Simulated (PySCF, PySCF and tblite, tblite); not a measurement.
**C₄H₇BF₂: a path driven as a shift of bonds, and NMR exchange**

Aim: the barrier and rate of a shift of bonds in C₄H₇BF₂ (`C=C(C)CB(F)F`), and what it does to NMR lines.

Computed with tblite 0.8.0 (tight binding) and PySCF 2.14.0 (DFT, with response routines of our own); each step states its level. Atoms count from 0 throughout.

### 1 The starting structure

14 atoms, charge 0, multiplicity 1; geometry from: force field or distance geometry start.

Bonds of the start (Å): B4–F5 1.45, B4–F6 1.44, C0–C1 1.33, C0–H7 1.09, C0–H8 1.08, C1–C2 1.50, C1–C3 1.51, C2–H10 1.12, C2–H11 1.11, C2–H9 1.11, C3–B4 1.59, C3–H12 1.11, C3–H13 1.12.

### 2 GFN2-xTB relaxation, start minimum

Job settings and geometry (Å):

```
{"job": {"xc": "GFN2-xTB", "basis": "xTB", "kind": "relax"}, "charge": 0, "multiplicity": 1}
C     -0.558100     1.292300    -0.951400
C     -0.464900     0.303100    -0.068200
C     -1.525600    -0.756800     0.012100
C      0.738700     0.225900     0.845400
B      1.938100    -0.545900     0.143300
F      2.529500     0.003600    -1.063700
F      2.444500    -1.777700     0.682800
H     -1.416400     1.360700    -1.612100
H      0.205700     2.056500    -1.025500
H     -1.295700    -1.528700     0.770600
H     -2.506500    -0.285500     0.279800
H     -1.639600    -1.254700    -0.977000
H      1.069400     1.236700     1.161100
H      0.480300    -0.330000     1.780700
```

The run is started by

```
> OMP_NUM_THREADS=1 python ens_run.py task.json out
```

This one command runs the whole study; its stages follow in the order run.

What it wrote:

```text
step      E/eV     max force
  0    -622.49647    3.660
  1    -622.89732    2.412
  2    -623.01744    2.983
  3    -623.10395    0.730
  4    -623.12589    0.391
  5    -623.13969    0.298
  6    -623.14205    0.224
  7    -623.14418    0.161
  8    -623.14590    0.110
  9    -623.14661    0.093
 10    -623.14771    0.088
 11    -623.14846    0.072
 12    -623.14920    0.078
 13    -623.14974    0.077
 14    -623.15014    0.062
 15    -623.15044    0.050
 16    -623.15073    0.041
 17    -623.15100    0.057
 18    -623.15122    0.052
 19    -623.15137    0.028
 20    -623.15152    0.027
 21    -623.15168    0.033
 22    -623.15185    0.045
 23    -623.15206    0.039
 24    -623.15233    0.045
 25    -623.15272    0.057
 26    -623.15328    0.068
 27    -623.15399    0.085
 28    -623.15485    0.075
 29    -623.15596    0.091
 30    -623.15736    0.111
 31    -623.15885    0.099
 32    -623.16009    0.073
 33    -623.16102    0.070
 34    -623.16204    0.086
 35    -623.16376    0.114
 36    -623.16648    0.174
 37    -623.16456    0.362
 38    -623.17163    0.153
 39    -623.17339    0.116
 40    -623.17557    0.092
 41    -623.17612    0.072
 42    -623.17699    0.063
 43    -623.17726    0.061
 44    -623.17790    0.057
 45    -623.17843    0.071
 46    -623.17897    0.072
 47    -623.17948    0.065
 48    -623.18018    0.063
 49    -623.18110    0.081
 50    -623.18209    0.072
 51    -623.18291    0.080
 52    -623.18372    0.070
 53    -623.18489    0.093
 54    -623.18666    0.117
 55    -623.18871    0.113
 56    -623.19029    0.080
 57    -623.19071    0.096
 58    -623.19073    0.168
 59    -623.19175    0.058
 60    -623.19218    0.051
 61    -623.19331    0.070
 62    -623.19399    0.072
 63    -623.19463    0.073
 64    -623.19500    0.058
 65    -623.19530    0.048
 66    -623.19602    0.059
 67    -623.19658    0.063
 68    -623.19725    0.062
 69    -623.19768    0.062
 70    -623.19827    0.066
 71    -623.19907    0.074
 72    -623.19997    0.087
 73    -623.20072    0.081
 74    -623.20146    0.082
 75    -623.20221    0.090
 76    -623.20317    0.073
 77    -623.20402    0.112
 78    -623.20458    0.129
 79    -623.20580    0.083
 80    -623.20708    0.097
 81    -623.20832    0.091
 82    -623.20997    0.116
 83    -623.21191    0.123
 84    -623.21285    0.247
 85    -623.21633    0.104
 86    -623.21921    0.103
 87    -623.22328    0.211
 88    -623.22547    0.104
 89    -623.22714    0.094
 90    -623.22907    0.148
 91    -623.23015    0.077
 92    -623.23077    0.063
 93    -623.23231    0.048
 94    -623.23252    0.030
 95    -623.23266    0.023
 96    -623.23269    0.018
 97    -623.23272    0.019
 98    -623.23278    0.017
 99    -623.23283    0.016
100    -623.23287    0.018
101    -623.23291    0.018
102    -623.23294    0.015
103    -623.23296    0.012
104    -623.23298    0.010
105    -623.23299    0.009
106    -623.23300    0.009
107    -623.23302    0.009
108    -623.23303    0.009
109    -623.23305    0.010
110    -623.23307    0.014
111    -623.23310    0.018
112    -623.23314    0.022
113    -623.23321    0.027
114    -623.23329    0.030
115    -623.23340    0.034
116    -623.23351    0.032
117    -623.23358    0.020
118    -623.23362    0.013
119    -623.23366    0.015
120    -623.23368    0.011
121    -623.23369    0.009
122    -623.23370    0.008
123    -623.23370    0.008
124    -623.23371    0.009
125    -623.23372    0.009
126    -623.23373    0.009
127    -623.23375    0.013
128    -623.23379    0.019
129    -623.23384    0.028
130    -623.23391    0.031
131    -623.23399    0.029
132    -623.23405    0.019
133    -623.23410    0.017
134    -623.23413    0.037
135    -623.23416    0.020
136    -623.23421    0.015
137    -623.23425    0.013
138    -623.23427    0.012
139    -623.23429    0.011
140    -623.23430    0.014
141    -623.23431    0.009
142    -623.23431    0.006
143    -623.23431    0.005
144    -623.23432    0.004
145    -623.23432    0.002
```

Gain 0.738 eV; displacement 0.59 Å root mean square.

### 3 Relaxed scan, to the middle

Job settings and geometry (Å):

```
{"job": {"xc": "GFN2-xTB", "basis": "xTB", "coordinate": [["d", [4, 3], 1], ["d", [4, 0], -1]], "kind": "drive"}, "charge": 0, "multiplicity": 1}
C     -0.626851     1.297969    -1.049077
C     -0.458935     0.350259    -0.141743
C     -1.397416    -0.805052     0.015187
C      0.722584     0.359091     0.809801
B      1.853593    -0.611418     0.282013
F      3.024347    -0.187915    -0.148623
F      1.704058    -1.919142     0.200086
H     -1.463564     1.289388    -1.726161
H      0.059930     2.120766    -1.149703
H     -0.852433    -1.744998    -0.051261
H     -1.878021    -0.768655     0.992685
H     -2.167037    -0.787412    -0.751424
H      1.106928     1.373958     0.904952
H      0.372138     0.032688     1.791100
```

What it wrote:

```text
point  coordinate     E/eV
  0     -1.673     -623.22839
  1     -1.523     -623.21620
  2     -1.376     -623.19118
  3     -1.228     -623.16204
  4     -1.086     -623.10905
  5     -0.943     -623.02935
  6     -0.802     -622.92193
  7     -0.657     -622.78802
  8     -0.504     -622.64225
  9     -0.349     -622.49529
 10     -0.180     -622.37084
 11     -0.004     -622.31140
```

The highest point is number 11, 21.1 kcal/mol above the first.

### 4 Relaxed scan, from the middle, back

Job settings and geometry (Å):

```
{"job": {"xc": "GFN2-xTB", "basis": "xTB", "coordinate": [["d", [4, 3], 1], ["d", [4, 0], -1]], "kind": "drive"}, "charge": 0, "multiplicity": 1}
C      0.059750     0.830350    -1.078256
C     -0.410927     0.284914     0.141419
C     -1.504365    -0.724904     0.165458
C      0.552609     0.316338     1.186021
B      1.328453    -0.138830    -0.327565
F      2.525383     0.492403    -0.455148
F      1.375622    -1.461158    -0.632466
H     -0.497451     0.607490    -1.976255
H      0.511758     1.811900    -1.085936
H     -1.088395    -1.727754     0.253291
H     -2.132572    -0.546148     1.036707
H     -2.111146    -0.678413    -0.734947
H      1.042434     1.247865     1.428150
H      0.373234    -0.310125     2.046814
```

What it wrote:

```text
point  coordinate     E/eV
  0     -0.189     -622.37678
  1     -0.359     -622.50594
  2     -0.519     -622.65541
  3     -0.673     -622.80610
  4     -0.823     -622.93658
  5     -0.970     -623.04101
  6     -1.116     -623.11968
  7     -1.263     -623.16989
```

### 5 Relaxed scan, from the middle, on

job is that of step 4.

What it wrote:

```text
point  coordinate     E/eV
  0      0.177     -622.34960
  1      0.351     -622.46637
  2      0.516     -622.65314
  3      0.670     -622.80291
  4      0.820     -622.93393
  5      0.968     -623.04094
  6      1.115     -623.11855
  7      1.263     -623.16953
```

### 6 Nudged elastic band, leg 1

Job settings and geometry (Å):

```
{"job": {"xc": "GFN2-xTB", "basis": "xTB", "kind": "neb"}, "charge": 0, "multiplicity": 1}
C     -0.610130     1.293126    -1.057803
C     -0.451831     0.348273    -0.145727
C     -1.391606    -0.807132     0.004145
C      0.719843     0.359888     0.818925
B      1.849639    -0.609324     0.287127
F      2.977746    -0.181559    -0.241457
F      1.733984    -1.923164     0.290904
H     -1.439595     1.281526    -1.743722
H      0.076992     2.116210    -1.153162
H     -0.844459    -1.747128    -0.041166
H     -1.892155    -0.761140     0.971209
H     -2.145869    -0.798697    -0.777827
H      1.101208     1.375688     0.914014
H      0.362419     0.032468     1.796777
```

What it wrote:

```text
image   E - E0 / eV
  0       0.0000
  1       0.0224
  2       0.3944
  3      11.9660
  4       2.0161
  5       0.0256
  6       0.0000
```

The run did not converge, so its numbers are no properties of the molecule.

### 7 Saddle search, leg 1

Job settings and geometry (Å):

```
{"job": {"xc": "GFN2-xTB", "basis": "xTB", "kind": "saddle"}, "charge": 0, "multiplicity": 1}
C      0.058008     0.830070    -1.075919
C     -0.412669     0.284633     0.143755
C     -1.506107    -0.725184     0.167794
C      0.550867     0.316058     1.188358
B      1.326711    -0.139110    -0.325228
F      2.523641     0.492122    -0.452811
F      1.373880    -1.461439    -0.630129
H     -0.499193     0.607210    -1.973919
H      0.510016     1.811619    -1.083599
H     -1.090137    -1.728034     0.255627
H     -2.134314    -0.546428     1.039044
H     -2.112887    -0.678694    -0.732610
H      1.040692     1.247584     1.430487
H      0.371493    -0.310406     2.049151
```

What it wrote:

```text
step      E/eV     max force
  0    -622.31140   0.0945
  1    -622.31133   0.1419
  2    -622.31170   0.0323
  3    -622.31236   0.0324
  4    -622.31103   0.2349
  5    -622.31276   0.0305
  6    -622.31320   0.0412
  7    -622.31323   0.0974
  8    -622.31342   0.0139
  9    -622.31358   0.0266
 10    -622.31369   0.0322
 11    -622.31379   0.0081
 12    -622.31381   0.0083
 13    -622.31381   0.0037
lowest wavenumbers (cm-1): -408.5 74.0 160.1 221.8 294.0 350.9
```

Point group Cs; 1 imaginary mode, 408i cm⁻¹, carried by B4, C3, C0. Steps downhill from it reached both ends.

### 8 DFT refinement, start: B3LYP-D3(BJ)/def2-SVP

Job settings and geometry (Å):

```
{"job": {"xc": "B3LYP", "basis": "def2-SVP", "kind": "refine"}, "charge": 0, "multiplicity": 1}
C     -0.626851     1.297969    -1.049077
C     -0.458935     0.350259    -0.141743
C     -1.397416    -0.805052     0.015187
C      0.722584     0.359091     0.809801
B      1.853593    -0.611418     0.282013
F      3.024347    -0.187915    -0.148623
F      1.704058    -1.919142     0.200086
H     -1.463564     1.289388    -1.726161
H      0.059930     2.120766    -1.149703
H     -0.852433    -1.744998    -0.051261
H     -1.878021    -0.768655     0.992685
H     -2.167037    -0.787412    -0.751424
H      1.106928     1.373958     0.904952
H      0.372138     0.032688     1.791100
```

What it wrote:

```text
step      E/eV     max force
  0    -10368.26608   0.8743
  1    -10368.31723   0.3698
  2    -10368.32379   0.1984
  3    -10368.32684   0.0466
  4    -10368.32666   0.0778
  5    -10368.32625   0.1788
  6    -10368.32701   0.0355
  7    -10368.32706   0.0152
```

Wall time 86 s (1 thread of Arm Neoverse V1, shared host); peak memory 0.67 GiB.

The energy fell by 0.061 eV, and the atoms moved 0.05 Å (root mean square).

**DFT refinement, saddle of leg 1: B3LYP-D3(BJ)/def2-SVP**

Job settings and geometry (Å):

```
{"job": {"xc": "B3LYP", "basis": "def2-SVP", "kind": "refine"}, "charge": 0, "multiplicity": 1}
C      0.078028     0.793869    -1.096339
C     -0.418684     0.296313     0.136594
C     -1.505063    -0.721590     0.159083
C      0.524299     0.367490     1.194841
B      1.325823    -0.150629    -0.286729
F      2.531355     0.464359    -0.406885
F      1.368476    -1.484247    -0.543010
H     -0.464933     0.538331    -1.994204
H      0.526322     1.776289    -1.132052
H     -1.094851    -1.699011    -0.095925
H     -1.945816    -0.788500     1.151033
H     -2.274172    -0.477036    -0.569816
H      1.020487     1.304262     1.403699
H      0.328730    -0.219900     2.079711
```

What it wrote:

```text
step      E/eV     max force
  0    -10366.93303   0.5711
  1    -10366.99842   0.2298
  2    -10367.00112   0.1015
  3    -10366.99951   0.2222
  4    -10367.00256   0.0215
  5    -10367.00325   0.1133
  6    -10367.00302   0.0163
  7    -10367.00367   0.0303
  8    -10367.00448   0.0330
  9    -10367.00538   0.0391
 10    -10367.00646   0.0383
 11    -10367.00806   0.0609
 12    -10367.00996   0.0746
 13    -10367.01200   0.0864
 14    -10367.01429   0.1074
 15    -10367.01625   0.1613
 16    -10367.01747   0.3231
 17    -10367.01735   0.0282
 18    -10367.01793   0.1637
 19    -10367.01792   0.0435
 20    -10367.01848   0.0216
 21    -10367.01930   0.0373
 22    -10367.02007   0.0519
 23    -10367.02072   0.1106
 24    -10367.02043   0.0247
```

Wall time 4.5 min (1 thread of Arm Neoverse V1, shared host); peak memory 0.67 GiB.

Diagnosis: The run ended before it met its thresholds. Numbers from the part that failed are no properties of the molecule.

(Part 1 of 2 ends here.)
